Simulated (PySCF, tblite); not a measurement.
**C₅H₈O₂SeSi₂: geometry, infrared bands and NMR shifts**

What infrared bands and NMR shifts should C₅H₈O₂SeSi₂ (`C#C[C@@]1([SiH2]O[SiH2]O)C=C[Se]1`) show?

The runs use tblite 0.8.0 and PySCF 2.14.0, with density-fitted response routines of our own; the level of theory stands in each step. All values are computed, except where a source is named. Atoms are numbered from 0 throughout.

### 1 The starting structure

18 atoms, charge 0, multiplicity 1; geometry from: force field or distance geometry start.

Bonds of the start (Å): C0–C1 1.20, C1–C2 1.48, C2–Si3 1.86, Si3–O4 1.71, O4–Si5 1.71, Si5–O6 1.72, C2–C7 1.49, C7–C8 1.40, C8–Se9 1.94, Se9–C2 1.82, C0–H10 1.06, Si3–H11 1.48, Si3–H12 1.48, Si5–H13 1.47, Si5–H14 1.48, O6–H15 0.99, C7–H16 1.09, C8–H17 1.09.

### 2 Optimising the geometry with GFN2-xTB

Job settings and geometry (Å):

```
{"job": {"kind": "relax", "xc": "GFN2-xTB", "basis": "xTB"}, "charge": 0, "multiplicity": 1}
C     -1.873000     2.535400    -0.183700
C     -1.668000     1.356700    -0.186000
C     -1.387000    -0.094300    -0.164300
Si     0.314900    -0.457400     0.482900
O      1.485800     0.307800    -0.495100
Si     3.011800    -0.091600     0.170800
O      4.256800     0.653300    -0.757300
C     -2.444300    -0.829600     0.586400
C     -2.879700    -1.579400    -0.508000
Se    -1.656300    -0.823900    -1.809700
H     -2.076100     3.577100    -0.190200
H      0.404800     0.034200     1.873600
H      0.516000    -1.921300     0.489300
H      3.218300    -1.550200     0.147100
H      3.099300     0.404000     1.562500
H      4.089500     1.623200    -0.645200
H     -2.762600    -0.803100     1.623700
H     -3.659100    -2.334800    -0.613800
```

Command:

```
> OMP_NUM_THREADS=1 python probes_run.py task.json out
```

The driver reads the jobs from task.json and runs them one after another.

The log of the run:

```text
step      E/eV     max force
  0    -803.66873    4.695
  1    -804.34527    2.767
  2    -804.42484    8.163
  3    -804.61124    2.644
  4    -804.70427    1.027
  5    -804.74047    0.428
  6    -804.77648    0.765
  7    -804.80523    0.730
  8    -804.83322    0.403
  9    -804.84935    0.323
 10    -804.86179    0.329
 11    -804.87436    0.305
 12    -804.88826    0.337
 13    -804.90272    0.316
 14    -804.91557    0.255
 15    -804.92578    0.265
 16    -804.93529    0.225
 17    -804.94595    0.255
 18    -804.95487    0.260
 19    -804.96088    0.221
 20    -804.96547    0.164
 21    -804.96979    0.157
 22    -804.97439    0.228
 23    -804.97891    0.245
 24    -804.98287    0.208
 25    -804.98657    0.164
 26    -804.98997    0.152
 27    -804.99300    0.158
 28    -804.99619    0.163
 29    -804.99988    0.162
 30    -805.00423    0.176
 31    -805.00912    0.145
 32    -805.01346    0.139
 33    -805.01662    0.128
 34    -805.01948    0.173
 35    -805.02336    0.192
 36    -805.02835    0.170
 37    -805.03339    0.180
 38    -805.03745    0.161
 39    -805.04062    0.133
 40    -805.04319    0.157
 41    -805.04600    0.173
 42    -805.04926    0.148
 43    -805.05308    0.150
 44    -805.05553    0.125
 45    -805.05908    0.165
 46    -805.06273    0.146
 47    -805.06555    0.209
 48    -805.06952    0.199
 49    -805.07279    0.150
 50    -805.07607    0.154
 51    -805.07802    0.140
 52    -805.08123    0.168
 53    -805.08342    0.152
 54    -805.08541    0.099
 55    -805.08678    0.097
 56    -805.08840    0.099
 57    -805.08957    0.088
 58    -805.09065    0.098
 59    -805.09176    0.100
 60    -805.09338    0.104
 61    -805.09536    0.101
 62    -805.09716    0.102
 63    -805.09664    0.330
 64    -805.09862    0.061
 65    -805.09910    0.058
 66    -805.10301    0.209
 67    -805.10471    0.097
 68    -805.10662    0.080
 69    -805.10823    0.086
 70    -805.10913    0.082
 71    -805.11056    0.144
 72    -805.11223    0.115
 73    -805.11347    0.160
 74    -805.11472    0.118
 75    -805.11542    0.063
 76    -805.11610    0.108
 77    -805.11662    0.081
 78    -805.11774    0.059
 79    -805.11843    0.063
 80    -805.11943    0.093
 81    -805.12026    0.100
 82    -805.12086    0.174
 83    -805.12238    0.096
 84    -805.12372    0.083
 85    -805.12617    0.137
 86    -805.12682    0.085
 87    -805.12797    0.103
 88    -805.13032    0.145
 89    -805.13240    0.171
 90    -805.13490    0.136
 91    -805.13391    0.461
 92    -805.13736    0.080
 93    -805.13813    0.111
 94    -805.14024    0.232
 95    -805.14230    0.174
 96    -805.14703    0.133
 97    -805.14996    0.127
 98    -805.15369    0.245
 99    -805.15669    0.195
100    -805.15972    0.117
101    -805.16208    0.159
102    -805.16484    0.175
103    -805.16654    0.109
104    -805.16862    0.089
105    -805.17094    0.147
106    -805.17242    0.156
107    -805.17412    0.162
108    -805.17585    0.119
109    -805.17727    0.120
110    -805.17866    0.102
111    -805.17995    0.130
112    -805.18110    0.120
113    -805.18275    0.120
114    -805.18478    0.097
115    -805.18612    0.089
116    -805.18713    0.098
117    -805.18801    0.079
118    -805.18896    0.082
119    -805.19015    0.072
120    -805.19135    0.074
121    -805.19230    0.054
122    -805.19291    0.053
123    -805.19343    0.056
124    -805.19411    0.060
125    -805.19498    0.075
126    -805.19586    0.080
127    -805.19647    0.202
128    -805.19762    0.067
129    -805.19843    0.078
130    -805.19919    0.066
131    -805.19980    0.068
132    -805.20012    0.040
133    -805.20041    0.063
134    -805.20075    0.055
135    -805.20114    0.070
136    -805.20143    0.039
137    -805.20149    0.120
138    -805.20169    0.032
139    -805.20176    0.026
140    -805.20194    0.026
141    -805.20210    0.032
142    -805.20239    0.060
143    -805.20271    0.054
144    -805.20309    0.048
145    -805.20334    0.061
146    -805.20339    0.131
147    -805.20373    0.056
148    -805.20395    0.048
149    -805.20444    0.098
150    -805.20477    0.059
151    -805.20586    0.092
152    -805.20746    0.199
153    -805.20657    0.338
154    -805.20901    0.072
155    -805.20952    0.088
156    -805.21052    0.079
157    -805.21087    0.107
158    -805.21119    0.099
159    -805.21159    0.085
160    -805.21185    0.046
161    -805.21211    0.024
162    -805.21218    0.015
163    -805.21222    0.016
164    -805.21225    0.016
165    -805.21228    0.016
166    -805.21231    0.016
167    -805.21236    0.017
168    -805.21241    0.016
169    -805.21245    0.016
170    -805.21249    0.015
171    -805.21253    0.014
172    -805.21256    0.016
173    -805.21261    0.015
174    -805.21266    0.018
175    -805.21274    0.022
176    -805.21282    0.022
177    -805.21290    0.021
178    -805.21296    0.019
179    -805.21299    0.011
180    -805.21302    0.039
181    -805.21305    0.023
182    -805.21311    0.013
183    -805.21315    0.013
184    -805.21319    0.012
185    -805.21323    0.012
186    -805.21326    0.012
187    -805.21330    0.013
188    -805.21333    0.016
189    -805.21336    0.017
190    -805.21340    0.018
191    -805.21346    0.017
192    -805.21354    0.022
193    -805.21364    0.026
194    -805.21375    0.023
195    -805.21385    0.020
196    -805.21396    0.025
197    -805.21407    0.024
198    -805.21416    0.020
199    -805.21424    0.023
200    -805.21433    0.025
201    -805.21444    0.031
202    -805.21457    0.035
203    -805.21467    0.028
204    -805.21473    0.033
205    -805.21478    0.033
206    -805.21482    0.033
207    -805.21493    0.038
208    -805.21502    0.039
209    -805.21520    0.036
210    -805.21539    0.031
211    -805.21556    0.092
212    -805.21575    0.097
213    -805.21596    0.084
214    -805.21660    0.057
215    -805.21635    0.114
216    -805.21735    0.069
217    -805.21791    0.055
218    -805.21873    0.133
219    -805.21942    0.051
220    -805.21987    0.041
221    -805.22032    0.095
222    -805.22058    0.076
223    -805.22073    0.063
224    -805.22093    0.029
225    -805.22104    0.030
226    -805.22134    0.048
227    -805.22164    0.056
228    -805.22192    0.048
229    -805.22221    0.045
230    -805.22258    0.047
231    -805.22310    0.060
232    -805.22382    0.075
233    -805.22493    0.114
234    -805.22612    0.110
235    -805.22754    0.108
236    -805.22837    0.067
237    -805.22925    0.063
238    -805.22989    0.055
239    -805.23051    0.076
240    -805.23084    0.045
241    -805.23113    0.042
242    -805.23136    0.030
243    -805.23151    0.028
244    -805.23165    0.036
245    -805.23180    0.033
246    -805.23196    0.043
247    -805.23213    0.037
248    -805.23229    0.054
249    -805.23252    0.043
250    -805.23285    0.052
251    -805.23327    0.067
252    -805.23376    0.067
253    -805.23427    0.054
254    -805.23469    0.052
255    -805.23504    0.050
256    -805.23537    0.045
257    -805.23572    0.040
258    -805.23601    0.052
259    -805.23621    0.031
260    -805.23640    0.024
261    -805.23652    0.018
262    -805.23662    0.022
263    -805.23668    0.025
264    -805.23676    0.031
265    -805.23686    0.036
266    -805.23701    0.037
267    -805.23720    0.035
268    -805.23743    0.039
269    -805.23768    0.029
270    -805.23791    0.026
271    -805.23806    0.028
272    -805.23818    0.034
273    -805.23833    0.032
274    -805.23853    0.032
275    -805.23876    0.023
276    -805.23888    0.018
277    -805.23894    0.014
278    -805.23898    0.019
279    -805.23903    0.021
280    -805.23908    0.020
281    -805.23912    0.014
282    -805.23916    0.015
283    -805.23918    0.010
284    -805.23919    0.009
```

Relaxation path: (not every step is listed)

| step | energy from step 0 (eV) | largest force (eV/Å) |
| --- | --- | --- |
| 0 | 0.0000 | 4.6949 |
| 1 | -0.6765 | 2.7666 |
| 2 | -0.7561 | 8.1631 |
| 3 | -0.9425 | 2.6435 |
| 4 | -1.0355 | 1.0271 |
| 5 | -1.0717 | 0.4282 |
| 6 | -1.1078 | 0.7653 |
| 7 | -1.1365 | 0.7304 |
| 8 | -1.1645 | 0.4029 |
| 35 | -1.3546 | 0.1921 |
| 62 | -1.4284 | 0.1024 |
| 89 | -1.4637 | 0.1714 |
| 116 | -1.5184 | 0.0984 |
| 143 | -1.5340 | 0.0535 |
| 170 | -1.5438 | 0.0152 |
| 197 | -1.5453 | 0.0238 |
| 224 | -1.5522 | 0.0291 |
| 251 | -1.5645 | 0.0666 |
| 278 | -1.5702 | 0.0187 |
| 279 | -1.5703 | 0.0206 |
| 280 | -1.5703 | 0.0203 |
| 281 | -1.5704 | 0.0140 |
| 282 | -1.5704 | 0.0145 |
| 283 | -1.5705 | 0.0097 |
| 284 | -1.5705 | 0.0088 |

Close pairs (by a distance rule), those that changed most:

| bond | before (Å) | after (Å) | change (Å) |
| --- | --- | --- | --- |
| C2–Se9 | 1.820 | 2.058 | +0.238 |
| Si5–O6 | 1.722 | 1.619 | -0.103 |
| Si3–O4 | 1.707 | 1.611 | -0.095 |
| O4–Si5 | 1.712 | 1.638 | -0.074 |
| C7–C8 | 1.396 | 1.331 | -0.065 |
| C2–Si3 | 1.857 | 1.922 | +0.065 |
| C1–C2 | 1.478 | 1.420 | -0.058 |
| O6–H15 | 0.991 | 0.957 | -0.033 |

The final coordinates are the input of the step that follows.

### 3 Vibrational analysis with GFN2-xTB

Job settings and geometry (Å):

```
{"job": {"kind": "ir", "xc": "GFN2-xTB", "basis": "xTB"}, "charge": 0, "multiplicity": 1}
C     -0.631578     2.513129     0.020551
C     -0.811338     1.326255     0.080442
C     -0.968020    -0.084059     0.140243
Si     0.180067    -0.895904     1.450237
O      1.684949    -0.384303     1.185885
Si     2.719610     0.109897     0.016058
O      1.923259     0.494118    -1.340661
C     -2.365236    -0.613476     0.121343
C     -2.416532    -1.342848    -0.990813
Se    -0.658824    -1.015241    -1.669206
H     -0.513984     3.555117    -0.014399
H     -0.165466    -0.375962     2.771016
H      0.099148    -2.343542     1.291980
H      3.519706    -1.029609    -0.390602
H      3.375818     1.255404     0.629748
H      1.313919     1.231530    -1.380176
H     -3.106020    -0.439421     0.883339
H     -3.188239    -1.954767    -1.421918
```

The log of the run:

```text
mode    cm-1     km/mol
  1      46.7      3.02
  2      52.3      2.41
  3      69.9      1.19
  4      92.1      1.98
  5     100.9      0.96
  6     125.2      1.23
  7     129.7      1.86
  8     132.3      2.29
  9     204.3      6.97
 10     301.8     42.22
 11     327.6      9.47
 12     346.3     92.10
 13     359.8     67.21
 14     399.7      8.93
 15     460.1      1.03
 16     481.0      9.20
 17     529.4     35.27
 18     550.6     98.87
 19     578.1     31.13
 20     594.6     24.13
 21     602.9     35.41
 22     614.4     42.36
 23     639.2      5.89
 24     656.0     16.23
 25     723.7    245.03
 26     737.5     41.25
 27     752.2    284.93
 28     755.4    317.11
 29     778.2     52.65
 30     789.7      2.50
 31     806.1    250.92
 32     821.9     10.84
 33     907.7    212.31
 34    1003.3     45.42
 35    1029.5      6.57
 36    1055.0    466.57
 37    1125.3     23.54
 38    1224.1     11.42
 39    1596.0     30.22
 40    2237.0     14.31
 41    2282.6    320.55
 42    2305.3    140.45
 43    2311.4    352.36
 44    2362.4    196.31
 45    3085.5     22.36
 46    3104.5     50.99
 47    3391.0      7.29
 48    3585.2     21.04
```

The strongest bands and the atoms that carry them (share of the mass-weighted mode):

| cm⁻¹ | km/mol | atoms |
| --- | --- | --- |
| 724 | 245.0 | H11 25 %, H14 23 %, H12 19 %, H13 16 % |
| 752 | 284.9 | H14 43 %, H13 34 % |
| 755 | 317.1 | H12 44 %, H11 38 % |
| 806 | 250.9 | H15 56 % |
| 908 | 212.3 | O6 51 %, Si5 39 % |
| 1055 | 466.6 | O4 74 %, Si3 13 % |
| 2283 | 320.6 | H11 83 %, H12 12 % |
| 2311 | 352.4 | H14 94 % |

### 4 Nuclear shieldings: PBE0/pcSseg-1

The job, as its differences from that of step 3:

```diff
@@ -1,2 +1,2 @@
-{"job": {"kind": "ir", "xc": "GFN2-xTB", "basis": "xTB"}, "charge": 0, "multiplicity": 1}
+{"job": {"kind": "nmr", "xc": "PBE0", "basis": "pcSseg-1"}, "charge": 0, "multiplicity": 1}
 C     -0.631578     2.513129     0.020551
```

With the program's defaults for keys left out, this is: GIAO PBE0/pcSseg-1 NMR shielding, non-relativistic, gas phase.

The log of the run:

```text
coarse grid: 76192 points
cycle   1  E = -3324.8979422726  dE =  6.335e-01  |g| = 1.229e+00  |ddm| = 4.559e+00
cycle   2  E = -3324.6458320010  dE =  2.521e-01  |g| = 1.607e+00  |ddm| = 2.363e+00
cycle   3  E = -3325.0910107075  dE = -4.452e-01  |g| = 2.365e-01  |ddm| = 1.808e+00
cycle   4  E = -3325.0996974450  dE = -8.687e-03  |g| = 7.883e-02  |ddm| = 2.756e-01
cycle   5  E = -3325.1005137293  dE = -8.163e-04  |g| = 4.142e-02  |ddm| = 1.045e-01
cycle   6  E = -3325.1009056344  dE = -3.919e-04  |g| = 1.231e-02  |ddm| = 4.527e-02
cycle   7  E = -3325.1009407658  dE = -3.513e-05  |g| = 3.276e-03  |ddm| = 1.376e-02
cycle   8  E = -3325.1009431173  dE = -2.352e-06  |g| = 7.945e-04  |ddm| = 3.659e-03
final grid: 158360 points
cycle   9  E = -3325.1009924724  dE =  6.798e-08  |g| = 1.058e-03  |ddm| = 4.238e-03
cycle  10  E = -3325.1009920574  dE =  4.150e-07  |g| = 1.644e-03  |ddm| = 3.036e-03
cycle  11  E = -3325.1009927407  dE = -6.833e-07  |g| = 2.777e-04  |ddm| = 1.843e-03
cycle  12  E = -3325.1009927598  dE = -1.909e-08  |g| = 5.046e-05  |ddm| = 3.327e-04
cycle  13  E = -3325.1009927604  dE = -6.139e-10  |g| = 1.115e-05  |ddm| = 5.983e-05
converged SCF energy = -3325.1009927604

GIAO shielding tensors (ppm)
atom      isotropic    diamagn.    paramagn.     s11        s22        s33       span
  0 C      100.884     259.267    -158.383     39.663     51.887    211.103    171.440
  1 C       97.136     259.707    -162.571     -6.457      0.060    297.805    304.262
  2 C      133.892     244.158    -110.266    110.481    138.650    152.546     42.065
  3 Si     371.112     878.534    -507.422    353.342    358.809    401.187     47.845
  4 O      264.484     401.772    -137.288    210.888    238.803    343.761    132.873
  5 Si     385.850     880.212    -494.362    377.194    386.699    393.656     16.461
  6 O      264.992     394.628    -129.636    213.343    272.452    309.180     95.837
  7 C       55.364     254.028    -198.664    -35.486     69.338    132.239    167.726
  8 C       34.787     255.614    -220.827    -64.388     20.893    147.856    212.244
  9 Se     796.225    2998.673   -2202.448   -259.175   1191.413   1456.438   1715.613
 10 H       29.066      34.723      -5.658     24.303     24.894     38.001     13.698
 11 H       26.327      28.736      -2.409     22.537     24.451     31.993      9.456
 12 H       26.779      28.828      -2.050     23.340     25.184     31.811      8.471
 13 H       26.987      28.450      -1.463     23.537     24.210     33.214      9.678
 14 H       26.595      28.523      -1.928     22.867     23.989     32.928     10.061
 15 H       28.492      33.918      -5.427     21.115     25.541     38.819     17.705
 16 H       26.167      30.657      -4.490     23.552     24.504     30.444      6.892
 17 H       24.389      31.639      -7.250     22.890     23.664     26.613      3.723
```

Run time: 2 min. Hardware: 1 thread of Intel Xeon at 2.70GHz, shared host; peak memory 1.1 GiB.

The references, computed at this level on geometries of the same kind, shield at (ppm): 1H TMS 31.72, 13C TMS 186.9, 29Si TMS 349.2, 17O H2O 336.1, 77Se Me2Se 1758. Their shielding less the atom's gives the shift. The references are single molecules in the gas phase, so shifts against H2O, NH3, PH3, H3PO4 or CFCl3 are not on the usual liquid scales and can be off by tens of ppm.

| atoms | environment | σ (ppm) | δ (ppm) |
| --- | --- | --- | --- |
| C8 | alkene CH | 34.8 | 152.1 |
| C7 | alkene CH | 55.4 | 131.6 |
| C1 | alkyne carbon | 97.1 | 89.8 |
| C0 | terminal alkyne carbon | 100.9 | 86.0 |
| C2 | allylic fully substituted sp3 carbon bonded to Se and Si | 133.9 | 53.0 |
| H17 | hydrogen on an alkene CH | 24.39 | 7.33 |
| H16 | hydrogen on an alkene CH | 26.17 | 5.55 |
| H11 | hydrogen on a silicon bonded to C, O | 26.33 | 5.39 |
| H14 | hydrogen on a silicon bonded to 2 O | 26.59 | 5.12 |
| H12 | hydrogen on a silicon bonded to C, O | 26.78 | 4.94 |
| H13 | hydrogen on a silicon bonded to 2 O | 26.99 | 4.73 |
| H15 | hydrogen on an oxygen bonded to Si | 28.49 | 3.23 |
| H10 | hydrogen on a terminal alkyne carbon | 29.07 | 2.65 |
| Si3 | silicon bonded to C, O, 2 H | 371.1 | -22.0 |
| Si5 | silicon bonded to 2 O, 2 H | 385.8 | -36.7 |
| O4 | oxygen bonded to 2 Si | 264.5 | 71.6 |
| O6 | oxygen bonded to Si, H | 265.0 | 71.1 |
| Se9 | selenium bonded to 2 C, in a 4-membered ring | 796 | 962 |

The run also stored atomic charges by several schemes (e):

| atoms | Mulliken | IAO | Hirshfeld | ESP fit |
| --- | --- | --- | --- | --- |
| C0 | -0.39 | -0.26 | -0.10 | -0.57 |
| C1 | 0.57 | -0.02 | -0.04 | 0.34 |
| C2 | -0.87 | -0.33 | -0.07 | -0.42 |
| Si3 | 1.01 | 1.03 | 0.38 | 0.73 |
| O4 | -0.74 | -0.89 | -0.31 | -0.54 |
| Si5 | 1.01 | 1.21 | 0.45 | 0.76 |
| O6 | -0.57 | -0.79 | -0.30 | -0.63 |
| C7 | 0.00 | -0.17 | -0.07 | -0.26 |
| C8 | -0.13 | -0.28 | -0.08 | -0.21 |
| Se9 | 0.09 | 0.21 | 0.09 | 0.07 |

Mayer bond orders: C0–C1 2.42, C1–C2 0.80, C2–Si3 0.72, Si3–O4 0.97, O4–Si5 0.91, Si5–O6 1.03, C2–C7 1.02, C7–C8 1.70, C8–Se9 1.07, Se9–C2 1.04.

Ring of atoms C2, C7, C8, Se9: NICS(0) -3.8, NICS(1) -2.5, NICS(1)zz 1.3 ppm (means of both faces; NICS(1) differs between them: -3.9 and -1.1).

### 5 Summary of results

| quantity | value |
| --- | --- |
| strongest single infrared mode (GFN2-xTB) | 1055 cm⁻¹, 467 km/mol |
| zero-point energy (GFN2-xTB) | 67.4 kcal/mol |
| 13C shifts against TMS (PBE0/pcSseg-1) | 152.1, 131.6, 89.8, 86.0, 53.0 ppm |
| 1H shifts against TMS (PBE0/pcSseg-1) | 7.33, 5.55, 5.39, 5.12, 4.94, 4.73, 3.23, 2.65 ppm |
| 29Si shifts against TMS (PBE0/pcSseg-1) | -22.0, -36.7 ppm |
| 17O shifts against H2O (PBE0/pcSseg-1) | 71.6, 71.1 ppm |
| 77Se shifts against Me2Se (PBE0/pcSseg-1) | 962 ppm |

The optimisation took 284 steps and gained 1.570 eV; among the close pairs (by a distance rule), C2–Se9 changed most, from 1.820 to 2.058 Å. No mode is imaginary among the 48: a minimum at this level. The strongest single mode, at 1055 cm⁻¹, moves mainly O4. GFN2-xTB is a fitted tight-binding method: band positions and strengths are rough. Its intensities can rank the bands wrongly. At PBE0/pcSseg-1: The largest span, 1716 ppm, is at Se9, where the paramagnetic term is -2202 ppm. Spin-orbit coupling is left out, which matters for shieldings and couplings at and beside the heavy atoms.
